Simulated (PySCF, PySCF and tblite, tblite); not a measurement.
# TaCl2Me3 (C₃H₉Cl₂Ta): a path driven as pseudorotation, and NMR exchange

Aim: the barrier and rate of pseudorotation in TaCl2Me3 (C₃H₉Cl₂Ta) (`[CH3][Ta]([CH3])([CH3])([Cl])[Cl]`), and what it does to NMR lines.

Computed with tblite 0.8.0 (tight binding) and PySCF 2.14.0 (DFT, with response routines of our own); each step states its level. Atoms count from 0 throughout.

## Step 1: The molecule as given

15 atoms, charge 0, multiplicity 1; geometry from: force field or distance geometry start.

Bonds of the start (Å): C11–H12 1.09, C11–H13 1.09, C11–H14 1.08, C3–H4 1.10, C3–H5 1.09, C3–H6 1.08, C7–H10 1.09, C7–H8 1.09, C7–H9 1.08, Ta0–C11 2.30, Ta0–C3 2.28, Ta0–C7 2.30, Ta0–Cl1 2.23, Ta0–Cl2 2.24.

## Step 2: GFN2-xTB relaxation, start minimum

The job: settings as JSON, then the geometry in Å.

```
{"job": {"xc": "GFN2-xTB", "basis": "xTB", "kind": "relax"}, "charge": 0, "multiplicity": 1}
Ta     0.007200    -0.000400     0.003400
Cl     0.011500     0.022500     2.236400
Cl    -0.011000    -0.011400    -2.234100
C      2.290400     0.016300    -0.030700
H      2.651100    -1.021100    -0.076800
H      2.692300     0.456500     0.881000
H      2.677300     0.558500    -0.885700
C     -1.154000     1.985800    -0.004300
H     -1.857800     2.016700    -0.839100
H     -0.463900     2.809900    -0.113300
H     -1.715900     2.120800     0.917300
C     -1.135700    -1.994800     0.027200
H     -2.211400    -1.797800     0.042100
H     -0.882100    -2.575800     0.909300
H     -0.902300    -2.577800    -0.854700
```

Launch:

```
$ OMP_NUM_THREADS=1 python ens_run.py task.json out
```

One launch serves the whole session.

The log of the run:

```text
step      E/eV     max force
  0    -600.93444    0.417
  1    -600.93965    0.107
  2    -600.94026    0.076
  3    -600.94095    0.042
  4    -600.94113    0.033
  5    -600.94124    0.025
  6    -600.94127    0.018
  7    -600.94131    0.015
  8    -600.94134    0.013
  9    -600.94137    0.015
 10    -600.94138    0.014
 11    -600.94140    0.010
 12    -600.94141    0.008
 13    -600.94141    0.006
 14    -600.94141    0.004
 15    -600.94142    0.002
 16    -600.86252    1.009
 17    -600.91656    0.483
 18    -600.93568    0.282
 19    -600.93822    0.214
 20    -600.94163    0.027
 21    -600.94167    0.021
 22    -600.94176    0.017
 23    -600.94178    0.014
 24    -600.94180    0.016
 25    -600.94182    0.013
 26    -600.94185    0.011
 27    -600.94186    0.010
 28    -600.94187    0.008
 29    -600.94187    0.006
 30    -600.94188    0.005
 31    -600.94188    0.004
 32    -600.94188    0.004
 33    -600.94188    0.003
 34    -600.94189    0.005
 35    -600.94189    0.008
 36    -600.94189    0.008
 37    -600.94190    0.005
 38    -600.94190    0.002
```

Gain 0.007 eV; displacement 0.15 Å root mean square.

## Step 3: Relaxed scan, berry

The job: settings as JSON, then the geometry in Å.

```
{"job": {"xc": "GFN2-xTB", "basis": "xTB", "coordinate": [["a", [11, 0, 1], 0.5], ["a", [11, 0, 2], 0.5], ["a", [11, 0, 3], -0.5], ["a", [11, 0, 7], -0.5]], "kind": "drive"}, "charge": 0, "multiplicity": 1}
Ta     0.001250     0.004505     0.001073
Cl     0.007522     0.010362     2.242525
Cl    -0.014194    -0.011370    -2.240359
C      2.293843     0.011017    -0.015869
H      2.657096    -1.016706    -0.073483
H      2.697075     0.464107     0.888772
H      2.679671     0.554506    -0.877566
C     -1.159065     1.981485    -0.030714
H     -2.017626     1.908082    -0.698528
H     -0.512515     2.778909    -0.400549
H     -1.514411     2.259979     0.959933
C     -1.134545    -1.987725     0.038360
H     -2.177784    -1.805430     0.301695
H     -0.710823    -2.658191     0.785831
H     -1.107472    -2.485711    -0.929478
```

The log of the run:

```text
point  coordinate     E/eV
  0    -23.200     -600.92241
  1    -16.000     -600.88296
  2     -8.800     -600.82276
  3     -1.500     -600.74728
  4      5.700     -600.65826
  5     12.900     -600.55388
  6     20.600     -600.46199
  7     30.700     -600.40378
```

The highest point is number 7, 12.0 kcal/mol above the first.

## Step 4: Nudged elastic band, leg 1

The job, as its differences from that of step 3:

```diff
@@ -1,2 +1,2 @@
-{"job": {"xc": "GFN2-xTB", "basis": "xTB", "coordinate": [["a", [11, 0, 1], 0.5], ["a", [11, 0, 2], 0.5], ["a", [11, 0, 3], -0.5], ["a", [11, 0, 7], -0.5]], "kind": "drive"}, "charge": 0, "multiplicity": 1}
+{"job": {"xc": "GFN2-xTB", "basis": "xTB", "kind": "neb"}, "charge": 0, "multiplicity": 1}
 Ta     0.001250     0.004505     0.001073
```

The log of the run:

```text
image   E - E0 / eV
  0       0.0000
  1       0.1081
  2       0.2774
  3       0.5253
  4       0.0156
  5      -0.1765
  6      -0.2440
```

The highest point is number 3, 12.1 kcal/mol above the first.

## Step 5: Saddle search, leg 1

The job: settings as JSON, then the geometry in Å.

```
{"job": {"xc": "GFN2-xTB", "basis": "xTB", "kind": "saddle"}, "charge": 0, "multiplicity": 1}
Ta     0.160793     0.287017     0.327210
Cl     0.854663     1.545007     2.043372
Cl     0.675142     1.148260    -1.835543
C      2.291607    -0.560292    -0.070712
H      2.256040    -1.369676    -0.800067
H      2.661259    -0.965205     0.875378
H      3.006637     0.173587    -0.430690
C     -1.638151     1.693884    -0.117754
H     -2.227706     1.335453    -0.961499
H     -1.346426     2.718159    -0.332657
H     -2.273087     1.696778     0.772218
C     -0.952233    -1.655004     0.173022
H     -2.020320    -1.567661     0.382090
H     -0.577768    -2.446767     0.825254
H     -0.870449    -2.033540    -0.849622
```

The log of the run:

```text
step      E/eV     max force
  0    -600.41657   0.0496
  1    -600.41858   0.0745
  2    -600.42036   0.2318
  3    -600.42022   0.0388
  4    -600.42230   0.0764
  5    -600.42114   0.0197
  6    -600.42235   0.0165
  7    -600.42369   0.0443
  8    -600.42296   0.0099
  9    -600.42352   0.0122
 10    -600.42415   0.0173
 11    -600.42462   0.0129
 12    -600.42512   0.0321
 13    -600.42486   0.0085
 14    -600.42509   0.0101
 15    -600.42532   0.0108
 16    -600.42546   0.0073
 17    -600.42557   0.0181
 18    -600.42556   0.0291
 19    -600.42559   0.0100
 20    -600.42560   0.0017
lowest wavenumbers (cm-1): -140.7 18.3 58.9 90.3 91.1 120.2
```

Point group Cs; 1 imaginary mode, 141i cm⁻¹, carried by C3, C7, Cl2. Steps downhill from it reached both ends.

## Step 6: DFT refinement, start: PBE0-D3(BJ)/def2-SVP

The job: settings as JSON, then the geometry in Å.

```
{"job": {"xc": "PBE0", "basis": "def2-SVP", "kind": "refine"}, "charge": 0, "multiplicity": 1}
Ta     0.001250     0.004505     0.001073
Cl     0.007522     0.010362     2.242525
Cl    -0.014194    -0.011370    -2.240359
C      2.293843     0.011017    -0.015869
H      2.657096    -1.016706    -0.073483
H      2.697075     0.464107     0.888772
H      2.679671     0.554506    -0.877566
C     -1.159065     1.981485    -0.030714
H     -2.017626     1.908082    -0.698528
H     -0.512515     2.778909    -0.400549
H     -1.514411     2.259979     0.959933
C     -1.134545    -1.987725     0.038360
H     -2.177784    -1.805430     0.301695
H     -0.710823    -2.658191     0.785831
H     -1.107472    -2.485711    -0.929478
```

The log of the run:

```text
step      E/eV     max force
  0    -29835.16667   1.7380
  1    -29835.53980   0.4711
  2    -29835.62482   0.4254
  3    -29835.70051   0.2982
  4    -29835.72490   0.0765
  5    -29835.71769   0.4139
  6    -29835.72584   0.1197
  7    -29835.72606   0.1082
  8    -29835.72466   0.1625
  9    -29835.72657   0.0456
 10    -29835.72646   0.0552
 11    -29835.72666   0.0571
 12    -29835.72644   0.0935
 13    -29835.72658   0.0963
 14    -29835.71782   0.5810
 15    -29835.72682   0.0181
 16    -29835.72680   0.0422
 17    -29835.72685   0.0107
```

Run time: 3 min. Hardware: 1 thread of AMD EPYC 9R45, shared host; peak memory 0.65 GiB.

Relaxing gained 0.560 eV and moved the atoms by 0.17 Å on average (rms).

DFT refinement, saddle of leg 1: PBE0-D3(BJ)/def2-SVP:

The job: settings as JSON, then the geometry in Å.

```
{"job": {"xc": "PBE0", "basis": "def2-SVP", "kind": "refine"}, "charge": 0, "multiplicity": 1}
Ta     0.156477     0.286829     0.305538
Cl     0.785891     1.461035     2.098826
Cl     0.767801     1.264637    -1.793086
C      2.278007    -0.557837    -0.115396
H      2.316937    -1.168153    -1.016295
H      2.566413    -1.176864     0.738453
H      3.016201     0.232725    -0.227582
C     -1.627447     1.680888    -0.210284
H     -2.139862     1.387828    -1.125274
H     -1.314004     2.715108    -0.331562
H     -2.338728     1.633771     0.618771
C     -0.961524    -1.667540     0.271993
H     -1.956266    -1.594842     0.716674
H     -0.443498    -2.460308     0.815819
H     -1.106397    -2.037277    -0.746594
```

The log of the run:

```text
step      E/eV     max force
  0    -29834.20824   2.1862
  1    -29834.51989   0.7262
  2    -29834.64328   0.4383
  3    -29834.72496   0.3637
  4    -29834.80601   0.4068
  5    -29834.82466   0.2653
  6    -29834.82643   0.5312
  7    -29834.82701   0.1372
  8    -29834.82178   0.4241
  9    -29834.82819   0.2019
 10    -29834.82869   0.0934
 11    -29834.82871   0.1811
 12    -29834.82917   0.0753
 13    -29834.83004   0.0313
 14    -29834.83090   0.0613
 15    -29834.83040   0.0218
 16    -29834.83092   0.0237
 17    -29834.83139   0.0171
 18    -29834.83189   0.0260
 19    -29834.83224   0.0495
 20    -29834.83241   0.0644
 21    -29834.83248   0.0949
 22    -29834.83223   0.1609
 23    -29834.83258   0.1096
 24    -29834.83271   0.0875
```

It took 4.9 min on 1 thread of AMD EPYC 9R45, shared host; peak memory 0.65 GiB.

Diagnosis: The run ended before it met its thresholds. Numbers from the part that failed are no properties of the molecule.

## Step 7: Shieldings, start: PBE0/def2-TZVP+pcSseg-1

The job: settings as JSON, then the geometry in Å.

```
{"job": {"kind": "nmr", "xc": "PBE0", "basis": {"default": "pcSseg-1", "Ta": "def2-TZVP"}, "pop": false}, "charge": 0, "multiplicity": 1}
Ta     0.001250     0.004505     0.001073
Cl     0.007522     0.010362     2.242525
Cl    -0.014194    -0.011370    -2.240359
C      2.293843     0.011017    -0.015869
H      2.657096    -1.016706    -0.073483
H      2.697075     0.464107     0.888772
H      2.679671     0.554506    -0.877566
C     -1.159065     1.981485    -0.030714
H     -2.017626     1.908082    -0.698528
H     -0.512515     2.778909    -0.400549
H     -1.514411     2.259979     0.959933
C     -1.134545    -1.987725     0.038360
H     -2.177784    -1.805430     0.301695
H     -0.710823    -2.658191     0.785831
H     -1.107472    -2.485711    -0.929478
```

The log of the run:

```text
coarse grid: 59296 points
cycle   1  E = -1096.4872131067  dE = -1.921e+01  |g| = 9.734e-01  |ddm| = 6.312e+00
cycle   2  E = -1096.1360190579  dE =  3.512e-01  |g| = 1.380e+00  |ddm| = 2.895e+00
cycle   3  E = -1096.7313672419  dE = -5.953e-01  |g| = 2.446e-01  |ddm| = 1.972e+00
cycle   4  E = -1096.7437787906  dE = -1.241e-02  |g| = 1.084e-01  |ddm| = 2.624e-01
cycle   5  E = -1096.7466434941  dE = -2.865e-03  |g| = 2.387e-02  |ddm| = 9.464e-02
cycle   6  E = -1096.7467909167  dE = -1.474e-04  |g| = 2.955e-03  |ddm| = 2.732e-02
cycle   7  E = -1096.7467928206  dE = -1.904e-06  |g| = 9.940e-04  |ddm| = 3.518e-03
final grid: 121024 points
cycle   8  E = -1096.7468623744  dE =  6.705e-07  |g| = 1.867e-03  |ddm| = 3.310e-03
cycle   9  E = -1096.7468580985  dE =  4.276e-06  |g| = 4.339e-03  |ddm| = 5.979e-03
cycle  10  E = -1096.7468633276  dE = -5.229e-06  |g| = 1.997e-04  |ddm| = 4.254e-03
cycle  11  E = -1096.7468633374  dE = -9.765e-09  |g| = 3.583e-05  |ddm| = 1.873e-04
cycle  12  E = -1096.7468633377  dE = -3.351e-10  |g| = 6.039e-06  |ddm| = 3.671e-05
converged SCF energy = -1096.7468633377

GIAO shielding tensors (ppm)
atom      isotropic    diamagn.    paramagn.     s11        s22        s33       span
  0 Ta         nan         nan         nan        nan        nan        nan        nan
  1 Cl     373.092    1151.912    -778.820    115.566    121.759    881.949    766.382
  2 Cl     374.500    1151.923    -777.422    112.660    127.914    882.927    770.268
  3 C      140.630     251.073    -110.443    103.547    137.438    180.905     77.358
  4 H       30.756      29.802       0.954     27.666     31.664     32.940      5.274
  5 H       29.784      29.914      -0.131     27.619     29.377     32.356      4.736
  6 H       29.832      29.921      -0.090     27.638     29.606     32.251      4.613
  7 C      140.533     251.021    -110.487    103.723    137.083    180.794     77.071
  8 H       30.180      29.884       0.296     27.747     30.497     32.297      4.550
  9 H       30.596      29.804       0.792     27.678     31.407     32.704      5.026
 10 H       29.587      29.915      -0.328     27.559     28.837     32.366      4.806
 11 C      140.702     251.074    -110.372    104.183    137.185    180.737     76.554
 12 H       30.679      29.806       0.873     27.701     31.543     32.793      5.092
 13 H       30.019      29.920       0.099     27.696     30.124     32.238      4.542
 14 H       29.667      29.945      -0.278     27.597     29.017     32.387      4.790
```

Run time: 15 s. Hardware: 1 thread of AMD EPYC 9R45, shared host; peak memory 0.91 GiB.

In short: HOMO -8.01 eV, LUMO -2.45 eV; dipole 0.01 D.

(Part 1 of 2 ends here.)
